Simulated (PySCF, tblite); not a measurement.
# C5H13Ge radical: geometry, infrared bands and EPR parameters

Wanted: the infrared bands and EPR parameters of C5H13Ge radical (`CC[C](C)[CH2][GeH3]`), by calculation.

Programs: tblite 0.8.0 and PySCF 2.14.0, with density-fitted response routines of our own. Each step states its level of theory. These are calculated values for one molecule in the gas phase, unless marked as measured. Atoms count from 0, in the outputs and in this text.

### 1 Starting geometry

19 atoms, charge 0, multiplicity 2; geometry from: force field or distance geometry start.

Bonds of the start (Å): C0–C1 1.51, C1–C2 1.55, C2–C3 1.53, C2–C4 1.53, C4–Ge5 1.95, C0–H6 1.11, C0–H7 1.12, C0–H8 1.11, C1–H9 1.11, C1–H10 1.12, C3–H11 1.13, C3–H12 1.11, C3–H13 1.11, C4–H14 1.10, C4–H15 1.12, Ge5–H16 1.54, Ge5–H17 1.55, Ge5–H18 1.55.

### 2 Optimising the geometry with GFN2-xTB

Job settings and geometry (Å):

```
{"job": {"kind": "relax", "xc": "GFN2-xTB", "basis": "xTB"}, "charge": 0, "multiplicity": 2}
C     -2.043600     1.149800     0.111400
C     -0.822500     0.510300     0.724100
C     -0.105800    -0.444100    -0.258200
C     -0.850000    -1.774400    -0.396000
C      1.363300    -0.657800     0.101400
Ge     2.430500     0.870700    -0.478700
H     -2.839800     0.399800    -0.085500
H     -2.458500     1.914700     0.816100
H     -1.778200     1.655500    -0.838300
H     -0.134100     1.322400     1.039500
H     -1.107800    -0.044800     1.655600
H     -0.854300    -2.321800     0.587100
H     -1.900700    -1.624700    -0.708700
H     -0.346800    -2.418200    -1.152300
H      1.763300    -1.534800    -0.437500
H      1.487300    -0.817800     1.198100
H      2.189600     1.138500    -1.980000
H      2.063700     2.130900     0.338700
H      3.934500     0.554900    -0.244300
```

Run with:

```bash
> OMP_NUM_THREADS=1 python probes_run.py task.json out
```

This one command runs all jobs of the session in turn.

Log:

```text
step      E/eV     max force
  0    -521.42187    2.688
  1    -521.60884    1.719
  2    -521.72668    0.529
  3    -521.74286    0.297
  4    -521.76147    0.371
  5    -521.77543    0.373
  6    -521.79199    0.372
  7    -521.80400    0.307
  8    -521.81549    0.288
  9    -521.82585    0.322
 10    -521.83600    0.274
 11    -521.84403    0.272
 12    -521.84984    0.188
 13    -521.85423    0.169
 14    -521.85767    0.139
 15    -521.86054    0.126
 16    -521.86309    0.126
 17    -521.86525    0.094
 18    -521.86725    0.093
 19    -521.86928    0.115
 20    -521.87137    0.111
 21    -521.87357    0.116
 22    -521.87573    0.120
 23    -521.87776    0.115
 24    -521.87975    0.107
 25    -521.88179    0.110
 26    -521.88371    0.098
 27    -521.88534    0.093
 28    -521.88666    0.091
 29    -521.88783    0.078
 30    -521.88910    0.095
 31    -521.89075    0.092
 32    -521.89285    0.116
 33    -521.89528    0.113
 34    -521.89766    0.137
 35    -521.89966    0.137
 36    -521.90125    0.117
 37    -521.90303    0.094
 38    -521.90561    0.119
 39    -521.90902    0.163
 40    -521.91292    0.168
 41    -521.91667    0.161
 42    -521.92001    0.137
 43    -521.92263    0.133
 44    -521.92461    0.104
 45    -521.92578    0.127
 46    -521.92757    0.121
 47    -521.92912    0.076
 48    -521.93143    0.095
 49    -521.93308    0.105
 50    -521.93486    0.095
 51    -521.93654    0.081
 52    -521.93822    0.087
 53    -521.93978    0.096
 54    -521.94163    0.103
 55    -521.94360    0.091
 56    -521.94538    0.074
 57    -521.94650    0.072
 58    -521.94741    0.070
 59    -521.94816    0.061
 60    -521.94878    0.050
 61    -521.94921    0.045
 62    -521.94956    0.052
 63    -521.95001    0.057
 64    -521.95074    0.062
 65    -521.95184    0.077
 66    -521.95325    0.094
 67    -521.95477    0.116
 68    -521.95650    0.110
 69    -521.95867    0.108
 70    -521.96158    0.120
 71    -521.96542    0.135
 72    -521.96994    0.112
 73    -521.97343    0.145
 74    -521.97597    0.139
 75    -521.97655    0.216
 76    -521.97853    0.100
 77    -521.97955    0.054
 78    -521.98111    0.063
 79    -521.98247    0.083
 80    -521.98336    0.062
 81    -521.98420    0.080
 82    -521.98513    0.068
 83    -521.98590    0.066
 84    -521.98659    0.067
 85    -521.98731    0.079
 86    -521.98817    0.054
 87    -521.98914    0.052
 88    -521.98949    0.049
 89    -521.99026    0.053
 90    -521.99106    0.062
 91    -521.99191    0.059
 92    -521.99259    0.065
 93    -521.99304    0.074
 94    -521.99360    0.057
 95    -521.99396    0.051
 96    -521.99450    0.042
 97    -521.99498    0.048
 98    -521.99555    0.047
 99    -521.99603    0.049
100    -521.99662    0.054
101    -521.99724    0.054
102    -521.99807    0.067
103    -521.99910    0.081
104    -522.00013    0.072
105    -522.00094    0.076
106    -522.00124    0.095
107    -522.00208    0.087
108    -522.00271    0.079
109    -522.00373    0.070
110    -522.00449    0.084
111    -522.00525    0.084
112    -522.00589    0.052
113    -522.00650    0.058
114    -522.00720    0.067
115    -522.00786    0.072
116    -522.00854    0.062
117    -522.00896    0.044
118    -522.00928    0.039
119    -522.00950    0.037
120    -522.00971    0.031
121    -522.00988    0.033
122    -522.01001    0.026
123    -522.01012    0.025
124    -522.01019    0.022
125    -522.01026    0.025
126    -522.01034    0.026
127    -522.01047    0.038
128    -522.01061    0.040
129    -522.01075    0.027
130    -522.01085    0.026
131    -522.01095    0.026
132    -522.01107    0.040
133    -522.01124    0.053
134    -522.01143    0.051
135    -522.01161    0.033
136    -522.01176    0.036
137    -522.01192    0.046
138    -522.01215    0.051
139    -522.01246    0.056
140    -522.01272    0.040
141    -522.01290    0.031
142    -522.01303    0.031
143    -522.01315    0.038
144    -522.01330    0.035
145    -522.01346    0.027
146    -522.01357    0.030
147    -522.01371    0.028
148    -522.01392    0.032
149    -522.01418    0.038
150    -522.01440    0.028
151    -522.01451    0.041
152    -522.01460    0.024
153    -522.01465    0.020
154    -522.01471    0.019
155    -522.01475    0.022
156    -522.01480    0.022
157    -522.01485    0.019
158    -522.01492    0.019
159    -522.01499    0.023
160    -522.01508    0.022
161    -522.01518    0.023
162    -522.01531    0.027
163    -522.01551    0.028
164    -522.01575    0.025
165    -522.01597    0.027
166    -522.01616    0.029
167    -522.01634    0.035
168    -522.01657    0.043
169    -522.01692    0.041
170    -522.01755    0.051
171    -522.01789    0.078
172    -522.01858    0.056
173    -522.01940    0.046
174    -522.02037    0.066
175    -522.02101    0.084
176    -522.02146    0.044
177    -522.02149    0.081
178    -522.02209    0.027
179    -522.02226    0.027
180    -522.02261    0.030
181    -522.02269    0.022
182    -522.02280    0.016
183    -522.02282    0.014
184    -522.02285    0.014
185    -522.02289    0.012
186    -522.02294    0.014
187    -522.02299    0.019
188    -522.02303    0.021
189    -522.02308    0.019
190    -522.02316    0.016
191    -522.02325    0.020
192    -522.02337    0.023
193    -522.02352    0.025
194    -522.02370    0.037
195    -522.02384    0.033
196    -522.02406    0.026
197    -522.02429    0.029
198    -522.02455    0.026
199    -522.02486    0.028
200    -522.02513    0.030
201    -522.02517    0.052
202    -522.02543    0.020
203    -522.02549    0.019
204    -522.02560    0.020
205    -522.02564    0.018
206    -522.02572    0.014
207    -522.02577    0.016
208    -522.02582    0.018
209    -522.02587    0.018
210    -522.02592    0.017
211    -522.02597    0.011
212    -522.02600    0.009
```

Relaxation path: (not every step is listed)

```tsv
step	energy from step 0 (eV)	largest force (eV/Å)
0	0.0000	2.6882
1	-0.1870	1.7193
2	-0.3048	0.5288
3	-0.3210	0.2970
4	-0.3396	0.3706
5	-0.3536	0.3732
6	-0.3701	0.3720
7	-0.3821	0.3074
8	-0.3936	0.2875
27	-0.4635	0.0932
46	-0.5057	0.1210
65	-0.5300	0.0767
84	-0.5647	0.0673
103	-0.5772	0.0811
122	-0.5881	0.0262
141	-0.5910	0.0309
160	-0.5932	0.0219
179	-0.6004	0.0269
198	-0.6027	0.0262
207	-0.6039	0.0159
208	-0.6039	0.0178
209	-0.6040	0.0184
210	-0.6041	0.0169
211	-0.6041	0.0114
212	-0.6041	0.0091
```

Distances of close pairs at the start and the end, largest changes first:

```tsv
bond	before (Å)	after (Å)	change (Å)
C4–Ge5	1.952	2.033	+0.080
C2–C4	1.527	1.461	-0.067
C1–C2	1.546	1.487	-0.059
Ge5–H18	1.555	1.505	-0.049
Ge5–H17	1.546	1.502	-0.045
Ge5–H16	1.544	1.499	-0.044
C2–C3	1.531	1.486	-0.044
C0–H7	1.120	1.088	-0.032
```

The final coordinates are the input of the step that follows.

### 3 Vibrational analysis with GFN2-xTB

Job settings and geometry (Å):

```
{"job": {"kind": "ir", "xc": "GFN2-xTB", "basis": "xTB"}, "charge": 0, "multiplicity": 2}
C     -1.568644     1.312887     0.132770
C     -1.107082     0.217643     1.109807
C     -0.163852    -0.740382     0.474922
C     -0.670055    -1.717073    -0.524341
C      1.280648    -0.548613     0.576662
Ge     2.058397     0.709377    -0.817774
H     -2.086403     0.871664    -0.715212
H     -2.243266     2.006240     0.629977
H     -0.707277     1.867875    -0.237583
H     -0.628781     0.695871     1.968220
H     -1.993463    -0.317193     1.467002
H     -0.285057    -2.720427    -0.322916
H     -1.756299    -1.757551    -0.524062
H     -0.333816    -1.451734    -1.535463
H      1.810707    -1.492824     0.431123
H      1.568568    -0.135947     1.545140
H      1.351333     0.590694    -2.134664
H      1.947926     2.156350    -0.432031
H      3.516615     0.462395    -1.099039
```

Log:

```text
mode    cm-1     km/mol
  1      49.0      0.18
  2      69.1      0.12
  3      80.8      1.31
  4     122.0      0.16
  5     133.3      0.02
  6     198.9      2.90
  7     211.2      0.18
  8     346.9      9.75
  9     370.4      8.75
 10     404.7     25.46
 11     414.6      3.33
 12     438.5     15.75
 13     548.3     37.11
 14     745.7    490.58
 15     780.8     77.60
 16     799.6     75.45
 17     825.0     20.29
 18     862.7     77.95
 19     870.7    139.94
 20     977.2      4.72
 21     998.2      2.56
 22    1014.3      7.59
 23    1045.8     14.46
 24    1059.0      6.80
 25    1093.2     12.15
 26    1159.8     22.06
 27    1225.7      1.80
 28    1292.9      6.55
 29    1322.2     10.46
 30    1326.6      6.24
 31    1394.4      1.59
 32    1399.1      4.14
 33    1436.3      0.58
 34    1468.8      2.71
 35    1478.0      0.67
 36    1489.1      1.34
 37    1493.2      1.86
 38    1497.3      0.79
 39    1903.5    187.83
 40    2005.0    545.70
 41    2032.1    509.98
 42    2870.5     37.80
 43    2928.3     48.50
 44    2929.0     24.93
 45    2944.5     20.35
 46    2949.6     52.27
 47    2963.1     56.14
 48    3005.6     42.72
 49    3025.4     53.54
 50    3038.8     13.46
 51    3041.2     50.35
```

The strongest bands and the atoms that carry them (share of the mass-weighted mode):

```tsv
cm⁻¹	km/mol	atoms
746	490.6	H16 28 %, H17 25 %, H18 24 %
781	77.6	C4 25 %, H14 23 %, H15 22 %
800	75.5	C4 20 %, C3 18 %, C1 17 %
863	78.0	H18 42 %, H16 35 %, H17 16 %
871	139.9	H17 51 %, H16 30 %, H18 16 %
1904	187.8	H18 58 %, H17 25 %, H16 17 %
2005	545.7	H17 50 %, H18 39 %
2032	510.0	H16 72 %, H17 24 %
```

### 4 g tensor and hyperfine couplings: B3LYP/def2-TZVP-core+pcH-1

Same as in step 3 but for these lines:

```diff
@@ -1,2 +1,2 @@
-{"job": {"kind": "ir", "xc": "GFN2-xTB", "basis": "xTB"}, "charge": 0, "multiplicity": 2}
+{"job": {"kind": "epr", "basis": "pcH-1"}, "charge": 0, "multiplicity": 2}
 C     -1.568644     1.312887     0.132770
```

Level: UKS B3LYP, def2-TZVP-core on Ge, pcH-1 on C H, non-relativistic, mean-field spin-orbit, GIAO.

Log:

```text
UKS, coarse grid
  cycle   1  E = -2275.26992037  |g| = 1.35e+00
  cycle   2  E = -2275.19616159  |g| = 9.40e-01
  cycle   3  E = -2275.34904818  |g| = 3.77e-01
  cycle   4  E = -2275.38733083  |g| = 5.51e-02
  cycle   5  E = -2275.38884551  |g| = 1.56e-02
  cycle   6  E = -2275.38895800  |g| = 2.62e-03
  cycle   7  E = -2275.38896132  |g| = 1.45e-03
  cycle   8  E = -2275.38896165  |g| = 5.69e-04
UKS, final grid
  cycle   1  E = -2275.38896557  |g| = 5.73e-04
  cycle   2  E = -2275.38896546  |g| = 7.66e-04
  cycle   3  E = -2275.38896573  |g| = 5.44e-05
  cycle   4  E = -2275.38896573  |g| = 3.64e-05
  cycle   5  E = -2275.38896573  |g| = 1.14e-05
E = -2275.38896573 Eh   <S^2> = 0.7545 (exact 0.7500)
g shifts (ppm)      1          2          3
  rmc          -155       -155       -155
  gc             -4         42         40
  oz_so        -118       1755       3095
  total        -277       1642       2980
hyperfine (MHz)  atom isotope    a_iso     a_fc   dipolar eigenvalues
    0   13C      73.83      73.84     -4.97     -4.88      9.84
    1   13C     -29.01     -29.02     -1.82     -0.49      2.31
    2   13C     100.98     101.11    -76.28    -75.94    152.21
    3   13C     -30.27     -30.28     -1.79     -0.61      2.40
    4   13C     -32.66     -32.67     -3.01     -0.70      3.71
    5  73Ge     -76.87     -77.50    -10.37      4.88      5.49
    6    1H      -3.29      -3.29     -4.32     -1.96      6.28
    7    1H      11.33      11.33     -3.16     -1.62      4.78
    8    1H      -3.85      -3.85     -4.76     -1.58      6.34
    9    1H      13.16      13.16     -4.82     -3.69      8.51
   10    1H      48.57      48.57     -4.91     -4.13      9.04
   11    1H      80.83      80.83     -4.49     -4.26      8.75
   12    1H       2.99       2.98     -4.60     -3.45      8.05
   13    1H     103.46     103.45     -4.43     -3.10      7.52
   14    1H      44.38      44.38     -4.20     -3.74      7.94
   15    1H      34.78      34.78     -4.21     -3.72      7.92
   16    1H      -0.96      -0.98     -2.63     -0.99      3.62
   17    1H       2.70       2.68     -1.99     -0.97      2.96
   18    1H      27.37      27.35     -1.90     -0.40      2.30
```

Run time: 2.1 min. Hardware: 1 thread of AMD EPYC 9R45, shared host; peak memory 1.4 GiB.

Principal g values 2.00204, 2.00396, 2.00530; g(iso) = 2.00377, against 2.00232 for a free electron.

Hyperfine couplings; where a row names several nuclei, a(iso) is their mean (it holds for fast rotation or exchange) and the dipolar term the largest among them:

```tsv
nuclei	isotope	a(iso) (MHz)	a(iso) (G, at g = 2.0023)	largest dipolar term (MHz)
C2	13C	101.0	36.0	152.2
Ge5	73Ge	-76.9	-27.4	-10.4
C0	13C	73.8	26.3	9.8
H11, H12, H13	1H	62.4	22.3	8.8
H14, H15	1H	39.6	14.1	7.9
C4	13C	-32.7	-11.7	3.7
H9, H10	1H	30.9	11.0	9.0
C3	13C	-30.3	-10.8	2.4
C1	13C	-29.0	-10.4	2.3
H16, H17, H18	1H	9.7	3.5	3.6
H6, H7, H8	1H	1.4	0.5	6.3
```

Mulliken spin populations:

C0 0.04; C1 -0.07; C2 0.91; C3 -0.08; C4 -0.09; Ge5 0.11; H6 0.00; H7 0.01; H8 0.00; H9 0.01; H10 0.02; H11 0.03; H12 0.00; H13 0.05; H14 0.02; H15 0.01; H16 0.00; H17 0.00; H18 0.02

In first order the couplings over 0.8 MHz of 1H give 576 distinct lines over 129.0 G, if the averaged nuclei exchange fast; the same motion can average rows kept apart here too.

The fields below are evaluated on a grid from the run's orbitals.

ELF in a plane through or near 8 of the atoms.

Ten even steps from '0' (0.00) to '9' (1.00):
```
0000000000000000000000000000
0000000000000000000000000000
0000000000000000000000000000
0000000157620000000000000000
0000000599970011014740000000
0000000799990098449996000000
0000111499980299879997000000
0006886322340089346862000000
0019999455321013545200000000
0019999625131121342000000000
0009999722441453110000000000
0003775212211376100000000000
0000000000000465786000000000
0000000000001511899500000000
0000000000006998578300000000
0000000000018999300000000000
0000000000006997200000000000
0000000000000231000000000000
0000000000000000000000000000
0000000000000000000000000000
```
The map spans 12.6 Å across and 10.7 Å up, centred on the molecule. Atoms in the plane (x, y in Å): C0 (1.6, 1.3), C3 (0.5, -1.8), Ge5 (-2.2, 0.7), H7 (2.3, 2.0), H8 (0.6, 1.8), H11 (0.2, -2.7), H17 (-2.0, 2.2), H18 (-3.7, 0.5).

On the surface of density 0.002 e/bohr³ the electrostatic potential runs from -0.30 V near C2 to 0.80 V near H15.

The spin density lies nearest to C2 60 %.

### 5 Results

| quantity | value |
| --- | --- |
| strongest single infrared mode (GFN2-xTB) | 2005 cm⁻¹, 546 km/mol |
| zero-point energy (GFN2-xTB) | 97.3 kcal/mol |
| g(iso) (B3LYP) | 2.00377 |
| ⟨S²⟩ | 0.754 (exact 0.75) |
| largest a(iso) (averaged by class) | 13C on C2, 101.0 MHz |
| potential on the surface of density 0.002 e/bohr³, 1st and 99th percentile | -0.30 V and 0.80 V |

Relaxing lowered the energy by 0.604 eV in 212 steps; the close pair that moved most is C4–Ge5, from 1.952 to 2.033 Å. All 51 modes are real, so the xTB geometry is a minimum. The strongest single mode, at 2005 cm⁻¹, moves mainly H17 and H18. GFN2-xTB is a fitted tight-binding method: band positions and strengths are rough. Its intensities can rank the bands wrongly. Most of the unpaired spin sits on C2 (0.91 e). The isotropic g lies 1.4 ppt above the free-electron value. The hyperfine terms hold no scalar relativity, which the heavier nuclei need.
